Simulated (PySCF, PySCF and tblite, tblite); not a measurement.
# C₅H₁₃NSi: a path driven as pyramidal inversion, and NMR exchange

Aim: the barrier and rate of pyramidal inversion in C₅H₁₃NSi (`CN1CCC[SiH2]C1`), and what it does to NMR lines.

Programs: PySCF 2.14.0 with density-fitted response routines of our own, and tblite 0.8.0. All values are computed, except where a source is named. Atoms count from 0 throughout.

## Step 1: The starting structure

20 atoms, charge 0, multiplicity 1; geometry from: force field or distance geometry start.

Bonds of the start (Å): C0–H7 1.09, C0–H8 1.10, C0–H9 1.10, C0–N1 1.45, C2–C3 1.53, C2–H10 1.10, C2–H11 1.10, C3–C4 1.52, C3–H12 1.12, C3–H13 1.10, C4–H14 1.10, C4–H15 1.10, C4–Si5 1.88, C6–H18 1.10, C6–H19 1.09, N1–C2 1.49, N1–C6 1.48, Si5–C6 1.88, Si5–H16 1.49, Si5–H17 1.48.

## Step 2: GFN2-xTB relaxation, start minimum

The job: settings as JSON, then the geometry in Å.

```
{"job": {"xc": "GFN2-xTB", "basis": "xTB", "kind": "relax"}, "charge": 0, "multiplicity": 1}
C     -2.427500    -0.373000    -0.112200
N     -1.046100    -0.121600     0.260900
C     -0.171900    -1.213900    -0.248500
C      1.231700    -1.191900     0.355900
C      2.051400     0.048800     0.026900
Si     1.107800     1.637800     0.395700
C     -0.629900     1.220700    -0.200100
H     -2.563400    -0.374500    -1.194900
H     -3.087200     0.395600     0.313000
H     -2.788000    -1.330300     0.293000
H     -0.630600    -2.180900     0.005500
H     -0.122200    -1.173700    -1.345600
H      1.143200    -1.296900     1.465300
H      1.782400    -2.085500     0.012900
H      2.287600     0.045800    -1.048300
H      2.999600     0.038500     0.576600
H      1.141900     1.919400     1.862800
H      1.685700     2.784900    -0.347100
H     -1.309000     1.983200     0.210100
H     -0.660600     1.278100    -1.284800
```

Started as:

```
$ OMP_NUM_THREADS=1 python ens_run.py task.json out
```

This one command runs the whole study; its stages follow in the order run.

The program printed:

```text
step      E/eV     max force
  0    -597.94336    0.866
  1    -597.99331    0.428
  2    -598.01299    0.384
  3    -598.02985    0.336
  4    -598.04553    0.369
  5    -598.05462    0.204
  6    -598.05946    0.159
  7    -598.06269    0.138
  8    -598.06483    0.110
  9    -598.06613    0.098
 10    -598.06716    0.097
 11    -598.06845    0.120
 12    -598.07024    0.161
 13    -598.07217    0.129
 14    -598.07371    0.088
 15    -598.07490    0.086
 16    -598.07613    0.114
 17    -598.07760    0.133
 18    -598.07902    0.101
 19    -598.08015    0.065
 20    -598.08108    0.070
 21    -598.08193    0.100
 22    -598.08257    0.079
 23    -598.08295    0.037
 24    -598.08319    0.041
 25    -598.08345    0.051
 26    -598.08378    0.068
 27    -598.08409    0.054
 28    -598.08431    0.033
 29    -598.08445    0.026
 30    -598.08456    0.029
 31    -598.08466    0.031
 32    -598.08474    0.022
 33    -598.08479    0.016
 34    -598.08483    0.014
 35    -598.08486    0.012
 36    -598.08488    0.011
 37    -598.08491    0.012
 38    -598.08495    0.013
 39    -598.08499    0.016
 40    -598.08503    0.016
 41    -598.08506    0.013
 42    -598.08509    0.011
 43    -598.08511    0.014
 44    -598.08515    0.014
 45    -598.08517    0.013
 46    -598.08520    0.013
 47    -598.08523    0.012
 48    -598.08526    0.014
 49    -598.08530    0.015
 50    -598.08535    0.018
 51    -598.08540    0.019
 52    -598.08544    0.019
 53    -598.08549    0.019
 54    -598.08555    0.019
 55    -598.08561    0.015
 56    -598.08564    0.012
 57    -598.08566    0.009
 58    -598.08567    0.008
 59    -598.08568    0.006
 60    -598.08568    0.004
 61    -598.08568    0.002
```

The energy fell by 0.142 eV, and the atoms moved 0.10 Å (root mean square).

## Step 3: Relaxed scan, inversion

The job: settings as JSON, then the geometry in Å.

```
{"job": {"xc": "GFN2-xTB", "basis": "xTB", "coordinate": [["t", [6, 0, 2, 1], 0.3333333333333333], ["t", [0, 2, 6, 1], 0.3333333333333333], ["t", [2, 6, 0, 1], 0.3333333333333333]], "kind": "drive"}, "charge": 0, "multiplicity": 1}
C     -2.411715    -0.385187    -0.062320
N     -1.019908    -0.115557     0.229116
C     -0.149703    -1.149151    -0.303147
C      1.210175    -1.176790     0.392375
C      2.076937     0.022626     0.019882
Si     1.115380     1.614938     0.396325
C     -0.636021     1.209745    -0.228063
H     -2.629703    -0.390196    -1.143229
H     -3.027353     0.381025     0.408131
H     -2.690243    -1.353642     0.352789
H     -0.640590    -2.112334    -0.136831
H     -0.003522    -1.032046    -1.393578
H      1.041204    -1.188108     1.470528
H      1.719271    -2.106205     0.121164
H      2.323486    -0.033433    -1.042599
H      3.021384    -0.024684     0.562204
H      1.086717     1.873467     1.838918
H      1.666059     2.767956    -0.327173
H     -1.357882     1.924750     0.172018
H     -0.699122     1.283505    -1.329546
```

The program printed:

```text
point  coordinate     E/eV
  0     25.300     -598.04531
  1     17.500     -597.96041
  2      9.300     -597.86678
  3      0.200     -597.83110
  4     -9.000     -597.86589
  5    -17.500     -597.99059
  6    -24.700     -598.06419
  7    -30.900     -598.07175
```

The highest point is number 3, 4.9 kcal/mol above the first.

## Step 4: Nudged elastic band, leg 1

Changed since step 3:

```diff
@@ -1,2 +1,2 @@
-{"job": {"xc": "GFN2-xTB", "basis": "xTB", "coordinate": [["t", [6, 0, 2, 1], 0.3333333333333333], ["t", [0, 2, 6, 1], 0.3333333333333333], ["t", [2, 6, 0, 1], 0.3333333333333333]], "kind": "drive"}, "charge": 0, "multiplicity": 1}
+{"job": {"xc": "GFN2-xTB", "basis": "xTB", "kind": "neb"}, "charge": 0, "multiplicity": 1}
 C     -2.411715    -0.385187    -0.062320
```

The program printed:

```text
image   E - E0 / eV
  0       0.0000
  1       0.0331
  2       0.1412
  3       0.2564
  4       0.1146
  5       0.0309
  6       0.0045
```

The highest point is number 3, 5.9 kcal/mol above the first.

## Step 5: Saddle search, leg 1

The job: settings as JSON, then the geometry in Å.

```
{"job": {"xc": "GFN2-xTB", "basis": "xTB", "kind": "saddle"}, "charge": 0, "multiplicity": 1}
C     -2.295395    -0.399848     0.242902
N     -1.056987    -0.106677    -0.418740
C     -0.093159    -1.143311    -0.640384
C      1.069888    -1.194475     0.365738
C      2.006010    -0.003264     0.180812
Si     1.020042     1.607343     0.390488
C     -0.611404     1.259297    -0.554854
H     -3.116621    -0.487598    -0.487175
H     -2.567183     0.382904     0.955475
H     -2.231861    -1.342485     0.788974
H     -0.620834    -2.100150    -0.632355
H      0.335158    -1.008530    -1.644704
H      0.668859    -1.197782     1.382308
H      1.615912    -2.130235     0.218618
H      2.444560    -0.054730    -0.818337
H      2.834820    -0.065783     0.887247
H      0.754391     1.838390     1.816383
H      1.727082     2.750413    -0.196025
H     -1.408788     1.918134    -0.211244
H     -0.474489     1.478388    -1.625127
```

The program printed:

```text
step      E/eV     max force
  0    -597.82925   0.0522
  1    -597.82988   0.1199
  2    -597.82890   0.0382
  3    -597.83097   0.0617
  4    -597.83315   0.0595
  5    -597.83338   0.1536
  6    -597.83382   0.0208
  7    -597.83436   0.0446
  8    -597.83408   0.0098
  9    -597.83441   0.0169
 10    -597.83474   0.0206
 11    -597.83508   0.0124
 12    -597.83548   0.0292
 13    -597.83584   0.0360
 14    -597.83617   0.0365
 15    -597.83643   0.0357
 16    -597.83669   0.0310
 17    -597.83676   0.0114
 18    -597.83679   0.0092
 19    -597.83680   0.0014
lowest wavenumbers (cm-1): -254.5 81.4 108.9 142.8 262.6 298.7
```

Point group C1; 1 imaginary mode, 254i cm⁻¹, carried by N1, C0, H8, H7. Steps downhill from it reached both ends.

## Step 6: Shieldings, start: PBE/pcSseg-1

The job: settings as JSON, then the geometry in Å.

```
{"job": {"kind": "nmr", "xc": "PBE", "basis": "pcSseg-1", "pop": false}, "charge": 0, "multiplicity": 1}
C     -2.411715    -0.385187    -0.062320
N     -1.019908    -0.115557     0.229116
C     -0.149703    -1.149151    -0.303147
C      1.210175    -1.176790     0.392375
C      2.076937     0.022626     0.019882
Si     1.115380     1.614938     0.396325
C     -0.636021     1.209745    -0.228063
H     -2.629703    -0.390196    -1.143229
H     -3.027353     0.381025     0.408131
H     -2.690243    -1.353642     0.352789
H     -0.640590    -2.112334    -0.136831
H     -0.003522    -1.032046    -1.393578
H      1.041204    -1.188108     1.470528
H      1.719271    -2.106205     0.121164
H      2.323486    -0.033433    -1.042599
H      3.021384    -0.024684     0.562204
H      1.086717     1.873467     1.838918
H      1.666059     2.767956    -0.327173
H     -1.357882     1.924750     0.172018
H     -0.699122     1.283505    -1.329546
```

The program printed:

```text
coarse grid: 16176 points
cycle   1  E = -541.8813335785  dE =  4.674e-01  |g| = 6.362e-01  |ddm| = 3.934e+00
cycle   2  E = -541.6587206970  dE =  2.226e-01  |g| = 1.101e+00  |ddm| = 2.124e+00
cycle   3  E = -541.9903051345  dE = -3.316e-01  |g| = 1.544e-01  |ddm| = 1.578e+00
cycle   4  E = -541.9951142881  dE = -4.809e-03  |g| = 5.745e-02  |ddm| = 1.952e-01
cycle   5  E = -541.9957433038  dE = -6.290e-04  |g| = 1.324e-02  |ddm| = 6.224e-02
cycle   6  E = -541.9957783353  dE = -3.503e-05  |g| = 5.576e-03  |ddm| = 2.129e-02
cycle   7  E = -541.9957860727  dE = -7.737e-06  |g| = 9.138e-04  |ddm| = 6.362e-03
final grid: 148800 points
cycle   8  E = -542.0521645553  dE = -3.345e-05  |g| = 1.521e-02  |ddm| = 4.269e-02
cycle   9  E = -542.0520499196  dE =  1.146e-04  |g| = 2.555e-02  |ddm| = 4.222e-02
cycle  10  E = -542.0522237423  dE = -1.738e-04  |g| = 2.747e-03  |ddm| = 2.964e-02
cycle  11  E = -542.0522253487  dE = -1.606e-06  |g| = 6.401e-04  |ddm| = 3.084e-03
cycle  12  E = -542.0522254302  dE = -8.142e-08  |g| = 1.165e-04  |ddm| = 7.127e-04
cycle  13  E = -542.0522254331  dE = -2.934e-09  |g| = 4.381e-05  |ddm| = 1.646e-04
cycle  14  E = -542.0522254336  dE = -4.700e-10  |g| = 7.309e-06  |ddm| = 4.964e-05
converged SCF energy = -542.0522254336

GIAO shielding tensors (ppm)
atom      isotropic    diamagn.    paramagn.     s11        s22        s33       span
  0 C      126.794     246.183    -119.388     92.311    106.288    181.784     89.472
  1 N      203.335     322.418    -119.084    179.808    198.554    231.642     51.834
  2 C      118.206     249.442    -131.237     95.705    109.807    149.105     53.400
  3 C      150.590     248.095     -97.506    138.697    150.305    162.767     24.070
  4 C      172.014     250.513     -78.499    153.722    180.165    182.155     28.433
  5 Si     389.694     881.364    -491.670    365.233    389.016    414.834     49.601
  6 C      135.939     251.203    -115.265    105.304    120.405    182.106     76.802
  7 H       29.527      29.617      -0.090     26.171     27.164     35.247      9.076
  8 H       29.238      29.874      -0.636     25.200     26.656     35.858     10.658
  9 H       29.045      30.066      -1.021     24.811     26.452     35.873     11.062
 10 H       28.935      32.581      -3.646     23.921     29.429     33.454      9.534
 11 H       29.895      32.781      -2.886     26.090     29.858     33.736      7.647
 12 H       29.781      31.627      -1.846     26.470     28.095     34.778      8.309
 13 H       29.544      30.126      -0.582     24.001     28.210     36.421     12.420
 14 H       30.955      30.883       0.073     27.402     28.523     36.940      9.538
 15 H       30.620      28.964       1.657     26.118     27.632     38.111     11.994
 16 H       27.439      29.304      -1.865     24.255     25.222     32.841      8.587
 17 H       27.506      28.742      -1.236     24.619     24.675     33.226      8.607
 18 H       29.276      31.577      -2.301     25.262     27.983     34.582      9.320
 19 H       29.921      31.624      -1.703     26.141     28.767     34.854      8.713
```

Run time: 44 s. Hardware: 1 thread of Arm Neoverse V1, shared host; peak memory 0.7 GiB.

This run: HOMO -4.78 eV, LUMO 0.37 eV; dipole 0.84 D.

(Part 1 of 2 ends here.)
